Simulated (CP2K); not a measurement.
# C2H7NSi2 (SMILES CC1=N[SiH2][SiH2]1) at GFN1-xTB, part 2 of 2

CP2K 2026.2. Earlier steps stand in the parts before.

**3. The distorted shape, same level**

mol.inp reads:

```
&GLOBAL
  PROJECT_NAME mol
  RUN_TYPE ENERGY_FORCE
  PRINT_LEVEL MEDIUM
&END

&FORCE_EVAL
  METHOD QS
  &DFT
    &QS
      METHOD XTB
      EPS_DEFAULT 1.0E-10
      &XTB
        GFN_TYPE 1
        CHECK_ATOMIC_CHARGES F
      &END
    &END
    &POISSON
      PERIODIC NONE
      POISSON_SOLVER ANALYTIC
    &END
    &SCF
      SCF_GUESS ATOMIC
      EPS_SCF 1.0E-07
      MAX_SCF 100
      ADDED_MOS 2
      &DIAGONALIZATION
        ALGORITHM STANDARD
      &END
      &MIXING
        METHOD DIRECT_P_MIXING
        ALPHA 0.4
      &END
      &SMEAR ON
        METHOD FERMI_DIRAC
        ELECTRONIC_TEMPERATURE [K] 300
      &END
    &END
    &PRINT
      &MOMENTS
        PERIODIC F
        REFERENCE COM
        MAX_MOMENT 1
      &END
      &MO ON
        ENERGIES T
        OCCUPATION_NUMBERS T
        NDIGITS 6
        &EACH
          QS_SCF 0
        &END
        ADD_LAST NUMERIC
      &END
      &HIRSHFELD OFF
      &END
    &END
  &END
  &SUBSYS
    &CELL
      ABC 17 16.6 16.8
      PERIODIC NONE
    &END
    &COORD
      C      7.032350     6.971350     9.433504
      C      7.914450     7.783650     8.565204
      N      8.777450     8.631450     8.985505
      Si     9.626650     9.153750     7.492504
      Si     8.078350     7.701750     6.727504
      H      7.321450     5.994050     9.486604
      H      6.963499     7.612205    10.781096
      H      6.015150     7.054050     8.990105
      H      9.296150    10.605950     7.321004
      H     10.984850     8.744150     7.506104
      H      6.878050     8.224150     6.018905
      H      8.571650     6.400350     6.237104
    &END
  &END
  &PRINT
    &FORCES ON
    &END
  &END
&END
```

Launch:

```console
$ OMP_NUM_THREADS=1 cp2k.psmp -i mol.inp -o mol.out
```

The log of the run:

```text
CP2K| version string:                                       CP2K version 2026.2
 CP2K| Input file name                                                   mol.inp

 GLOBAL| Basis set file name                                           BASIS_SET
 GLOBAL| Potential file name                                           POTENTIAL
 GLOBAL| Coordinate file name                                      __STD_INPUT__
 GLOBAL| Method name                                                        CP2K
 GLOBAL| Project name                                                        mol
 GLOBAL| Run type                                                   ENERGY_FORCE
 GLOBAL| FFT library                                                       FFTW3
 GLOBAL| Diagonalization library                                       ScaLAPACK
 GLOBAL| Global print level                                               MEDIUM
 GLOBAL| Total number of message passing processes                             1
 GLOBAL| Number of threads for this process                                    1
 GLOBAL| CPU model name                                                  UNKNOWN

 CELL| Volume [angstrom^3]:                                          4740.960000
 CELL| Vector a [angstrom]:      17.000     0.000     0.000   |a| =    17.000000
 CELL| Vector b [angstrom]:       0.000    16.600     0.000   |b| =    16.600000
 CELL| Vector c [angstrom]:       0.000     0.000    16.800   |c| =    16.800000
 CELL| Angle (b,c), alpha [degree]:                                    90.000000
 CELL| Angle (a,c), beta  [degree]:                                    90.000000
 CELL| Angle (a,b), gamma [degree]:                                    90.000000
 CELL| Numerically orthorhombic:                                             YES
 CELL| Periodicity                                                          NONE

 GENERATE|  Preliminary Number of Bonds generated:                             0
 GENERATE|  Achieved consistency in connectivity generation.

 xTB| Parameter file                                             xTB1_parameters
 xTB| Basis expansion STO-NG                                                   6
 xTB| Basis expansion STO-NG for Hydrogen                                      4
 xTB| Repulsive pair potential accuracy                               0.1000E-09
 xTB| Repulsive enhancement factor                                      0.000000
 xTB| Halogen interaction potential                                            T
 xTB| Halogen interaction potential cutoff radius                         20.000
 xTB| Nonbonded interactions                                                   F
 xTB| vdW potential type:                                              DFTD3(BJ)
 xTB| D3 Dispersion: Parameter                                         dftd3.dat
 xTB| Huckel constants ks kp kd                        1.850     2.250     2.000
 xTB| Huckel constants ksp k2sh                                  2.080     2.850
 xTB| Mataga-Nishimoto exponent                                            2.000
 xTB| Repulsion potential exponent                                         1.500
 xTB| Coordination number scaling kcn(s) kcn(p) kc     0.006    -0.003    -0.005
 xTB| Electronegativity scaling                                           -0.007
 xTB| Halogen potential scaling kxr kx2                          1.300     0.440
 xTB| SCC mixer:                                                       AUTO
 xTB| tblite accuracy:                                                 1.000E+00
 xTB| tblite SCC mixer damping:                                            0.400
 xTB| tblite SCC mixer iterations:                                           250
 xTB| tblite SCC mixer memory:                                               250
 xTB| tblite SCC mixer solver:                                         GVD
 xTB| tblite SCC mixer omega0:                                         1.000E-02
 xTB| tblite SCC mixer min weight:                                     1.000E+00
 xTB| tblite SCC mixer max weight:                                     1.000E+05
 xTB| tblite SCC mixer weight factor:                                  1.000E-02

 vdW POTENTIAL|                                                   Pair Potential
 vdW POTENTIAL|          DFT-D3 (Version 3.1)
 vdW POTENTIAL|          Potential Form: S. Grimme et al, JCP 132: 154104 (2010)
 vdW POTENTIAL|          BJ Damping: S. Grimme et al, JCC 32: 1456 (2011)
 vdW POTENTIAL|          Cutoff Radius [Bohr]:                             15.00
 vdW POTENTIAL|          s6 Scaling Factor:                               1.0000
 vdW POTENTIAL|          a1 Damping Factor:                               0.6300
 vdW POTENTIAL|          s8 Scaling Factor:                               2.4000
 vdW POTENTIAL|          a2 Damping Factor:                               5.0000
 vdW POTENTIAL|          Cutoff for CN calculation:                   0.1000E-05

 ATOMIC KIND INFORMATION

  1. Atomic kind: C                                     Number of atoms:       2

     Orbital Basis Set                                             Carbon_STO-6G

       Number of orbital shell sets:                                           2
       Number of orbital shells:                                               2
       Number of primitive Cartesian functions:                               12
       Number of Cartesian basis functions:                                    4
       Number of spherical basis functions:                                    4
       Norm type:                                                              2

[... 111 lines left out ...]
 Number of electrons:                                                         28
 Number of occupied orbitals:                                                 14
 Number of molecular orbitals:                                                16

 Number of orbital functions:                                                 44
 Number of independent orbital functions:                                     44

 SCF WAVEFUNCTION OPTIMIZATION

  Step     Update method      Time    Convergence         Total energy    Change
  ------------------------------------------------------------------------------

 *** WARNING in qs_mo_occupation.F:754 :: Fermi-Dirac smearing includes ***
 *** the last MO => Add more MOs for proper smearing.                   ***

     1 P_Mix/Diag. 0.40E+00    0.0     1.37441324       -14.6445657761 -1.46E+01
     2 P_Mix/Diag. 0.40E+00    0.0     0.63694306       -14.5516372310  9.29E-02
     3 P_Mix/Diag. 0.40E+00    0.0     0.28851418       -14.6393207819 -8.77E-02
     4 P_Mix/Diag. 0.40E+00    0.0     0.12765079       -14.6967189224 -5.74E-02
     5 P_Mix/Diag. 0.40E+00    0.0     0.09482708       -14.7327333993 -3.60E-02
     6 DIIS/Diag.  0.28E-01    0.0     0.03467143       -14.7547917352 -2.21E-02
     7 DIIS/Diag.  0.12E-02    0.0     0.00139205       -14.7884519389 -3.37E-02
     8 DIIS/Diag.  0.18E-02    0.0     0.00131795       -14.7884512919  6.47E-07
     9 DIIS/Diag.  0.82E-03    0.0     0.00052060       -14.7884533680 -2.08E-06
    10 DIIS/Diag.  0.18E-03    0.0     0.00009109       -14.7884537833 -4.15E-07
    11 DIIS/Diag.  0.65E-05    0.0     0.00000989       -14.7884538042 -2.09E-08
    12 DIIS/Diag.  0.80E-05    0.0     0.00000649       -14.7884538042 -1.81E-11
    13 DIIS/Diag.  0.13E-05    0.0     0.00000135       -14.7884538043 -7.04E-11
    14 DIIS/Diag.  0.53E-06    0.0     0.00000067       -14.7884538043 -3.19E-12
    15 DIIS/Diag.  0.16E-06    0.0     0.00000020       -14.7884538043 -3.69E-13
    16 DIIS/Diag.  0.21E-06    0.0     0.00000013       -14.7884538043  1.42E-14
    17 DIIS/Diag.  0.58E-07    0.0     0.00000004       -14.7884538043 -3.73E-14

  *** SCF run converged in    17 steps ***

  Core Hamiltonian energy:                                    -14.97813731425740
  Repulsive potential energy:                                   0.17302313013600
  Electronic energy:                                            0.02055842389696
  DFTB3 3rd order energy:                                       0.00112721934379
  Dispersion energy:                                           -0.00502526337422
  Correction for halogen bonding:                               0.00000000000000
  Electronic entropic energy:                                  -0.00000000000000
  Fermi energy:                                                -0.33215062713261

  Total energy:                                               -14.78845380425486
  Total energy (extrapolated to T->0):                        -14.78845380425486

 MULLIKEN POPULATION ANALYSIS

  # Atom   Element   Kind        Atomic population                    Net charge
       1     C          1                 4.079399                     -0.079399
       2     C          1                 3.854185                      0.145815
       3     N          2                 5.360962                     -0.360962
[... 8 lines of this table left out ...]
      12     H          4                 1.062315                     -0.062315
 # Total charge                          28.000000                      0.000000

 TB_DIPOLE| Dipole type                                             non-periodic
 TB_DIPOLE| Ref. Point [Bohr]      15.97923540      15.42654190      14.89686071
 TB_DIPOLE| Moment [a.u.]          -0.10593109      -0.29801458      -0.57427452
 TB_DIPOLE| Moment [Debye]         -0.26924996      -0.75747744      -1.45966010
 TB_DIPOLE| Derivative [a.u.]       0.00000000       0.00000000       0.00000000

 MO| EIGENVALUES AND OCCUPATION NUMBERS
 MO|
 MO|  Index      Eigenvalue [a.u.]        Eigenvalue [eV]             Occupation
 MO|      1              -0.739823             -20.131606               2.000000
 MO|      2              -0.651179             -17.719470               2.000000
 MO|      3              -0.643753             -17.517401               2.000000
[... 12 lines of this table left out ...]
 MO|     16              -0.233418              -6.351630               0.000000
 MO| Sum:                                                              28.000000
 MO| E(Fermi):           -0.332151 a.u.         -9.038278 eV
 MO| Band gap:            0.079224 a.u.          2.155784 eV

 ENERGY| Total FORCE_EVAL ( QS ) energy [hartree]            -14.788453804254877

 FORCES| Atomic forces [hartree/bohr]
 FORCES|   Atom     x               y               z               |f|
 FORCES|      1 -3.60910995E-02  9.58809041E-02  6.83200779E-02   1.23139548E-01
 FORCES|      2 -2.56638582E-02 -3.37224940E-02  1.27209435E-02   4.42454814E-02
 FORCES|      3  2.18926327E-02  1.92307333E-02  1.02584575E-02   3.08924655E-02
[... 9 lines of this table left out ...]
 FORCES| Sum     1.96023753E-16  4.69676381E-16  5.33427469E-16
 FORCES| Total atomic force                                       7.37269340E-16

 MEMORY| Estimated peak process memory [MiB]                                 153

 -------------------------------------------------------------------------------
 ----                             MULTIGRID INFO                            ----
 -------------------------------------------------------------------------------
 total grid count     :          3422              cutoff [a.u.]            1.00

 -------------------------------------------------------------------------------
 -                                                                             -
 -                                T I M I N G                                  -
 -                                                                             -
 -------------------------------------------------------------------------------
 SUBROUTINE                       CALLS  ASD         SELF TIME        TOTAL TIME
                                MAXIMUM       AVERAGE  MAXIMUM  AVERAGE  MAXIMUM
 CP2K                                 1  1.0    0.007    0.007    0.176    0.176
 qs_init_subsys                       1  2.0    0.002    0.002    0.110    0.110
 qs_dispersion_pairpot_init           1  3.0    0.097    0.097    0.097    0.097
 qs_forces                            1  2.0    0.000    0.000    0.058    0.058
 qs_energies                          1  3.0    0.000    0.000    0.054    0.054
 scf_env_do_scf                       1  4.0    0.000    0.000    0.046    0.046
 scf_env_do_scf_inner_loop           17  5.0    0.001    0.001    0.046    0.046
 qs_scf_new_mos                      17  6.0    0.000    0.000    0.038    0.038
 cp_dbcsr_plus_fm_fm_t               19  7.9    0.000    0.000    0.019    0.019
 calculate_dm_sparse                 18  7.0    0.000    0.000    0.019    0.019
 dbcsr_multiply_generic              19  8.9    0.001    0.001    0.014    0.014
 eigensolver                         18  7.0    0.001    0.001    0.009    0.009
 copy_dbcsr_to_fm                    35  7.4    0.000    0.000    0.008    0.008
 qs_diis_b_step                      16  7.0    0.000    0.000    0.007    0.007
 make_m2s                            38  9.9    0.000    0.000    0.007    0.007
 -------------------------------------------------------------------------------

 -------------------------------------------------------------------------------
```

Run time: 0.57 s. Hardware: 1 thread of Arm Neoverse N1, shared host; peak memory 0.15 GiB.

**4. What came out**

The summary covers parts 1 to 2.

Level: GFN1-xTB.

```
                                                         quantity          value
                                        first shape: total energy   -14.83509 Eh
           first shape: dipole moment (from atomic charges alone)         1.44 D
                                         first shape: HOMO energy      -10.22 eV
                                         first shape: LUMO energy       -8.09 eV
                                       first shape: HOMO–LUMO gap        2.13 eV
                                   first shape: dispersion energy  -12.53 kJ/mol
                            first shape: largest force on an atom     4.021 eV/Å
                                    distorted shape: total energy   -14.78845 Eh
       distorted shape: dipole moment (from atomic charges alone)         1.67 D
                                     distorted shape: HOMO energy      -10.30 eV
                                     distorted shape: LUMO energy       -8.14 eV
                                   distorted shape: HOMO–LUMO gap        2.16 eV
                               distorted shape: dispersion energy  -13.19 kJ/mol
                        distorted shape: largest force on an atom     6.332 eV/Å
energy change with the C1–H7 bond stretched from 1.107 to 1.494 Å       1.269 eV
```

With the C1–H7 bond stretched from 1.107 to 1.494 Å the energy rises by 1.27 eV (122 kJ/mol). The first shape isn't relaxed at this level, so the change isn't measured from a minimum. The largest force (first shape) is 4.02 eV/Å: the shape isn't a stationary point for this species at this level. The dipole (first shape) comes from point charges on the atoms alone, without atomic dipoles, so it is partial. The dipole (distorted shape) comes from point charges on the atoms alone, without atomic dipoles, so it is partial.
